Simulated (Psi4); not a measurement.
# BNH2Cl2 (SMILES NB(Cl)Cl) at BHLYP/def2-SVPD

Aim: the vertical singlet–triplet gap of BNH2Cl2 at BHLYP/def2-SVPD, from 2 runs. 

The calculation is run with Psi4 1.11.

5 further runs of the same task are left out: 1 that didn't finish, 4 set aside as unsound or not needed.

### 1 Starting point

BNH2Cl2: 6 atoms, total charge 0, spin state singlet. SMILES: `NB(Cl)Cl`. The coordinates come from a PBE0-D4/def2-TZVP relaxation.

Bond lengths: N1–B2 1.384 Å, B2–Cl3 1.761 Å, B2–Cl4 1.761 Å, N1–H5 1.005 Å, N1–H6 1.005 Å. Angles: N1–B2–Cl3 120.3°, N1–B2–Cl4 120.3°, Cl3–B2–Cl4 119.5°, B2–N1–H5 122.3°, B2–N1–H6 122.3°, H5–N1–H6 115.3°.

### 2 The energy at BHLYP/def2-SVPD

calc.dat

```
memory 1600 MB

molecule mol {
  N      0.90612368     1.01572779     0.66745127
  B     -0.62171990    -0.75683531    -0.49964359
  Cl    -3.85163979    -0.12377706    -0.99210622
  Cl     0.64798709    -3.66436793    -1.50478891
  H      2.75578761     0.71563928     0.97755532
  H      0.24320775     2.69285973     1.26384883
  units au
  symmetry c1
  no_reorient
  no_com
}

set globals {
  basis def2-SVPD
  puream true
  e_convergence 1e-09
  d_convergence 1e-08
  scf_type pk
  dft_radial_points 99
  dft_spherical_points 590
}

energy_value, wavefunction = energy('bhhlyp', return_wfn=True)
```

Launch:

```bash
$ psi4 calc.dat calc.out -n 1
```

calc.out:

```text
[...]
  Running in c1 symmetry.
[...]
  Nuclear repulsion =  182.134356717074041
[...]
  Multiplicity = 1
[...]
  Nalpha       = 24
  Nbeta        = 24
[...]
    Number of basis functions: 110
[...]
   @RKS iter   1: -1000.82213195680970   -1.35836e-01   5.34951e-03 ADIIS/DIIS
[...]
   @RKS iter  11: -1000.97416284210715   -3.06954e-12   2.53837e-09 DIIS
[...]
    Orbital Energies [Eh]
    ---------------------
    Doubly Occupied:
       1A   -102.780459     2A   -102.780421     3A    -14.832843
       4A     -9.892270     5A     -9.892249     6A     -7.548500
       7A     -7.548482     8A     -7.544099     9A     -7.544090
      10A     -7.543307    11A     -7.543294    12A     -7.192747
      13A     -1.023316    14A     -0.957928    15A     -0.937178
      16A     -0.629768    17A     -0.619739    18A     -0.531608
      19A     -0.473516    20A     -0.454624    21A     -0.402782
      22A     -0.388598    23A     -0.374274    24A     -0.366538
[...]
  @RKS Final Energy: -1000.97416284210715
   => Energetics <=
    Nuclear Repulsion Energy =            182.1343567170740414
    One-Electron Energy =               -1741.5470628802831925
    Two-Electron Energy =                 593.4917236288445110
    DFT Exchange-Correlation Energy =     -35.0531803077424868
    Empirical Dispersion Energy =           0.0000000000000000
    VV10 Nonlocal Energy =                  0.0000000000000000
    Total Energy =                      -1000.9741628421071482
[...]
 Multipole Moments:
 ------------------------------------------------------------------------------------
     Multipole            Electronic (a.u.)      Nuclear  (a.u.)        Total (a.u.)
 ------------------------------------------------------------------------------------
 L = 1.  Multiply by 2.5417464519 to convert [e a0] to [Debye]
 Dipole X            :         48.8791344          -48.2288343            0.6503002
 Dipole Y            :         58.4187321          -57.6640478            0.7546843
 Dipole Z            :         38.5287051          -38.0318721            0.4968329
 Magnitude           :                                                    1.1132303
[...]
```

Run time: 12 s. Hardware: 1 thread of Intel Xeon 6975P-C (Granite Rapids), shared host; peak memory 0.53 GiB.

### 3 The triplet

job.inp

```
memory 1600 mb

molecule {
  0 3
  N      0.479500     0.537500     0.353200
  B     -0.329000    -0.400500    -0.264400
  Cl    -2.038200    -0.065500    -0.525000
  Cl     0.342900    -1.939100    -0.796300
  H      1.458300     0.378700     0.517300
  H      0.128700     1.425000     0.668800
  symmetry c1
}

set {
  reference            uks
  puream               true
  e_convergence        1e-09
  d_convergence        1e-08
  scf_type             pk
  dft_radial_points    99
  dft_spherical_points 590
  maxiter              200
}

energy('bhhlyp/def2-SVPD')
```

Launch:

```bash
$ psi4 job.inp job.out -n 1
```

job.out:

```text
[...]
  Running in c1 symmetry.
[...]
  Nuclear repulsion =  182.134356758562745
[...]
  Multiplicity = 3
[...]
  Nalpha       = 25
  Nbeta        = 23
[...]
    Number of basis functions: 110
[...]
   @UKS iter   1: -1000.47121161245059    2.15085e-01   6.22887e-03 ADIIS/DIIS
[...]
   @UKS iter  18: -1000.69478697683553   -1.22782e-11   9.06482e-09 DIIS
[...]
   @S^2 Observed:                2.013331826E+00
[...]
    Orbital Energies [Eh]
    ---------------------
    Alpha Occupied:
       1A   -102.847368     2A   -102.847325     3A    -14.774190
       4A     -9.954684     5A     -9.954657     6A     -7.617473
       7A     -7.617450     8A     -7.606840     9A     -7.606817
      10A     -7.603699    11A     -7.603681    12A     -7.099441
      13A     -1.025920    14A     -0.989281    15A     -0.953960
      16A     -0.613920    17A     -0.583454    18A     -0.543679
      19A     -0.491614    20A     -0.480487    21A     -0.453180
      22A     -0.450431    23A     -0.433814    24A     -0.353882
      25A     -0.101215
    Alpha Virtual:
[...]
  @UKS Final Energy: -1000.69478697683553
   => Energetics <=
    Nuclear Repulsion Energy =            182.1343567585627454
    One-Electron Energy =               -1740.3554848576086442
    Two-Electron Energy =                 592.5585928322433347
    DFT Exchange-Correlation Energy =     -35.0322517100329875
    Empirical Dispersion Energy =           0.0000000000000000
    VV10 Nonlocal Energy =                  0.0000000000000000
    Total Energy =                      -1000.6947869768355304
[...]
 Multipole Moments:
 ------------------------------------------------------------------------------------
     Multipole            Electronic (a.u.)      Nuclear  (a.u.)        Total (a.u.)
 ------------------------------------------------------------------------------------
 L = 1.  Multiply by 2.5417464519 to convert [e a0] to [Debye]
 Dipole X            :         -2.7157259            2.8383354            0.1226095
 Dipole Y            :         -3.1511219            3.2931553            0.1420333
 Dipole Z            :         -2.0747075            2.1682126            0.0935051
 Magnitude           :                                                    0.2096420
[...]
```

Wall time 27 s (1 thread of Intel Xeon 6975P-C (Granite Rapids), shared host); peak memory 0.54 GiB.

### 4 Outcome

Level: BHLYP/def2-SVPD.

```
                                        quantity           value
                           singlet: total energy  -1000.97416 Eh
                          singlet: dipole moment          2.83 D
                            singlet: HOMO energy        -9.97 eV
                            singlet: LUMO energy         0.38 eV
                          singlet: HOMO–LUMO gap        10.35 eV
                           triplet: total energy  -1000.69479 Eh
                          triplet: dipole moment          0.53 D
     triplet: HOMO energy (highest over α and β)        -2.75 eV
                                   triplet: ⟨S²⟩           2.013
vertical energy of the triplet above the singlet        7.602 eV
```

What this shows: At this shape the triplet lies 7.60 eV (175 kcal/mol) above the singlet.
